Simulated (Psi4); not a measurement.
# PBE0/def2-SVP (core potential) run of WOF4 (SMILES O=[W](F)(F)(F)F)

Aim: the vertical ionisation energy of WOF4 at PBE0/def2-SVP (core potential), from 2 runs. 

The results are computed with Psi4 1.11.

1 further run of the same task is left out (it didn't finish).

## 1. The system as given

WOF4: 6 atoms, total charge 0, spin state singlet. As SMILES, `O=[W](F)(F)(F)F`. The shape is that of a PBE0-D4/def2-TZVP optimisation.

Bond lengths: O1–W2 1.671 Å, W2–F3 1.848 Å, W2–F4 1.848 Å, W2–F5 1.848 Å, W2–F6 1.848 Å. Angles: O1–W2–F3 105.1°, O1–W2–F4 105.1°, O1–W2–F5 105.1°, O1–W2–F6 105.1°, F3–W2–F4 86.1°, F3–W2–F5 149.8°, F3–W2–F6 86.1°, F4–W2–F5 86.1°, F4–W2–F6 149.8°, F5–W2–F6 86.1°.

## 2. A single-point energy at PBE0/def2-SVP (core potential)

File f4ow.xyz:

```xyz
6
F4OW
O     -1.628740    -0.246930    -0.471180
W     -0.040770    -0.006180    -0.011790
F     -0.123740     1.167320     1.412930
F      0.534690     1.440420    -1.006790
F      0.958650    -1.040750    -1.171390
F      0.299900    -1.313890     1.248240
```

File run.py:

```python
import numpy as np
from ase.calculators.psi4 import Psi4
from ase.io import read

mol = read('f4ow.xyz')
calc = Psi4(atoms=mol, method='pbe0', basis='def2-SVP', memory='1600MB', num_threads=1, charge=0, multiplicity=1, label='psi4-calc', reference='rks')
calc.psi4.set_options({'puream': True, 'e_convergence': 1e-09, 'd_convergence': 1e-08, 'scf_type': 'pk', 'dft_radial_points': 99, 'dft_spherical_points': 590})
mol.calc = calc

print(f'energy: {mol.get_potential_energy():.6f} eV')
```

Run with:

```console
$ python run.py
```

psi4-calc.dat:

```text
[...]
    !!!  WARNING: ECP capability is in beta. Please check occupations closely.  !!!
[...]
  Running in c1 symmetry.
[...]
  Nuclear repulsion =  326.344038875797992
[...]
  Multiplicity = 1
[...]
  Nalpha       = 29
  Nbeta        = 29
[...]
    Number of basis functions: 102
[...]
   @RKS iter   1:  -540.37332723581494   -5.09166e-01   1.30897e-02 ADIIS/DIIS
[...]
   @RKS iter  13:  -541.09969413889496   -1.52340e-11   8.74321e-09 DIIS
[...]
    Orbital Energies [Eh]
    ---------------------
    Doubly Occupied:
       1A    -24.815722     2A    -24.815641     3A    -24.815560
       4A    -24.815554     5A    -19.304856     6A     -3.199310
       7A     -1.846839     8A     -1.840827     9A     -1.840827
      10A     -1.235973    11A     -1.229950    12A     -1.200228
      13A     -1.200220    14A     -1.009250    15A     -0.585987
      16A     -0.566944    17A     -0.566003    18A     -0.554428
      19A     -0.554425    20A     -0.519474    21A     -0.486857
      22A     -0.486854    23A     -0.477871    24A     -0.477869
      25A     -0.473860    26A     -0.457201    27A     -0.448054
      28A     -0.429727    29A     -0.429724
[...]
  @RKS Final Energy:  -541.09969413889496
   => Energetics <=
    Nuclear Repulsion Energy =            326.3440388757979918
    One-Electron Energy =               -1422.4398750178756927
    Two-Electron Energy =                 598.7205459067135962
    DFT Exchange-Correlation Energy =     -43.7244039035309200
    Empirical Dispersion Energy =           0.0000000000000000
    VV10 Nonlocal Energy =                  0.0000000000000000
    Total Energy =                       -541.0996941388949608
[...]
 Multipole Moments:
 ------------------------------------------------------------------------------------
     Multipole            Electronic (a.u.)      Nuclear  (a.u.)        Total (a.u.)
 ------------------------------------------------------------------------------------
 L = 1.  Multiply by 2.5417464519 to convert [e a0] to [Debye]
 Dipole X            :         -3.2728540            3.4207157            0.1478617
 Dipole Y            :         -0.4960279            0.5184683            0.0224404
 Dipole Z            :         -0.9467642            0.9895526            0.0427884
 Magnitude           :                                                    0.1555555
[...]
```

On the terminal:

```text
energy: -14724.072655 eV
```

Run time: 13 s. Hardware: 1 thread of Intel Xeon 6975P-C (Granite Rapids), shared host; peak memory 0.7 GiB.

## 3. The doublet cation: energy and forces at UPBE0/def2-SVP (core potential)

File job.dat:

```
memory 1.6 GB

molecule {
  1 2
  O     -1.628740    -0.246930    -0.471180
  W     -0.040770    -0.006180    -0.011790
  F     -0.123740     1.167320     1.412930
  F      0.534690     1.440420    -1.006790
  F      0.958650    -1.040750    -1.171390
  F      0.299900    -1.313890     1.248240
  symmetry c1
}

set {
  basis def2-SVP
  reference uks
  puream true
  e_convergence 1e-09
  d_convergence 1e-08
  scf_type pk
  dft_radial_points 99
  dft_spherical_points 590
  maxiter 100
}

E = gradient('pbe0')
```

Run with:

```console
$ psi4 job.dat job.out -n 1
```

job.out, cut to the lines that bear on the results:

```text
[...]
    !!!  WARNING: ECP capability is in beta. Please check occupations closely.  !!!
[...]
  Running in c1 symmetry.
[...]
  Nuclear repulsion =  326.344038875797992
[...]
  Multiplicity = 2
[...]
  Nalpha       = 29
  Nbeta        = 28
[...]
    Number of basis functions: 102
[...]
   @UKS iter   1:  -540.00843391190176   -1.44272e-01   1.11365e-02 DIIS/ADIIS
[...]
   @UKS iter  46:  -540.58705170961161   -1.05729e-11   7.45744e-09 DIIS
[...]
   @S^2 Observed:                7.638522661E-01
[...]
  @UKS Final Energy:  -540.58705170961161
   => Energetics <=
    Nuclear Repulsion Energy =            326.3440388757979918
    One-Electron Energy =               -1407.0127357983601541
    Two-Electron Energy =                 583.4665758644849802
    DFT Exchange-Correlation Energy =     -43.3849306515345106
    Empirical Dispersion Energy =           0.0000000000000000
    VV10 Nonlocal Energy =                  0.0000000000000000
    Total Energy =                       -540.5870517096116146
[...]
 Multipole Moments:
 ------------------------------------------------------------------------------------
     Multipole            Electronic (a.u.)      Nuclear  (a.u.)        Total (a.u.)
 ------------------------------------------------------------------------------------
 L = 1.  Multiply by 2.5417464519 to convert [e a0] to [Debye]
 Dipole X            :         -3.9826652            3.4207157           -0.5619495
 Dipole Y            :         -0.6036527            0.5184683           -0.0851844
 Dipole Z            :         -1.1521147            0.9895526           -0.1625621
 Magnitude           :                                                    0.5911599
[...]
  -Total Gradient:
     Atom            X                  Y                   Z
    ------   -----------------  -----------------  -----------------
       1        0.125965407080     0.019097363198     0.036441017526
       2       -0.156072444989    -0.023658423497    -0.045148283207
       3        0.001435763526     0.013100913083     0.017151264447
       4        0.009127836137     0.016188147627    -0.011052990334
       5        0.013717632789    -0.010806664106    -0.012770657525
       6        0.006024868963    -0.013891164680     0.015437246361
[...]
```

Run time: 54 s. Hardware: 1 thread of Intel Xeon 6975P-C (Granite Rapids), shared host; peak memory 0.68 GiB.

## 4. What came out

Level: PBE0/def2-SVP (core potential).

| quantity | value |
| --- | --- |
| singlet WOF4: total energy | -541.09969 Eh |
| singlet WOF4: dipole moment | 0.40 D |
| singlet WOF4: HOMO energy | -11.69 eV |
| singlet WOF4: LUMO energy | -4.14 eV |
| singlet WOF4: HOMO–LUMO gap | 7.55 eV |
| doublet cation: total energy | -540.58705 Eh |
| doublet cation: HOMO energy (highest over α and β) | -18.76 eV |
| doublet cation: LUMO energy (lowest over α and β) | -16.21 eV |
| doublet cation: ⟨S²⟩ | 0.764 |
| doublet cation: largest force on an atom | 8.443 eV/Å |
| vertical ionisation energy (to the doublet cation) | 13.950 eV |

What this shows: Removing an electron at fixed nuclei costs 13.95 eV (322 kcal/mol). −ε(HOMO) before ionisation, 11.69 eV, is 2.26 eV below this ionisation energy.
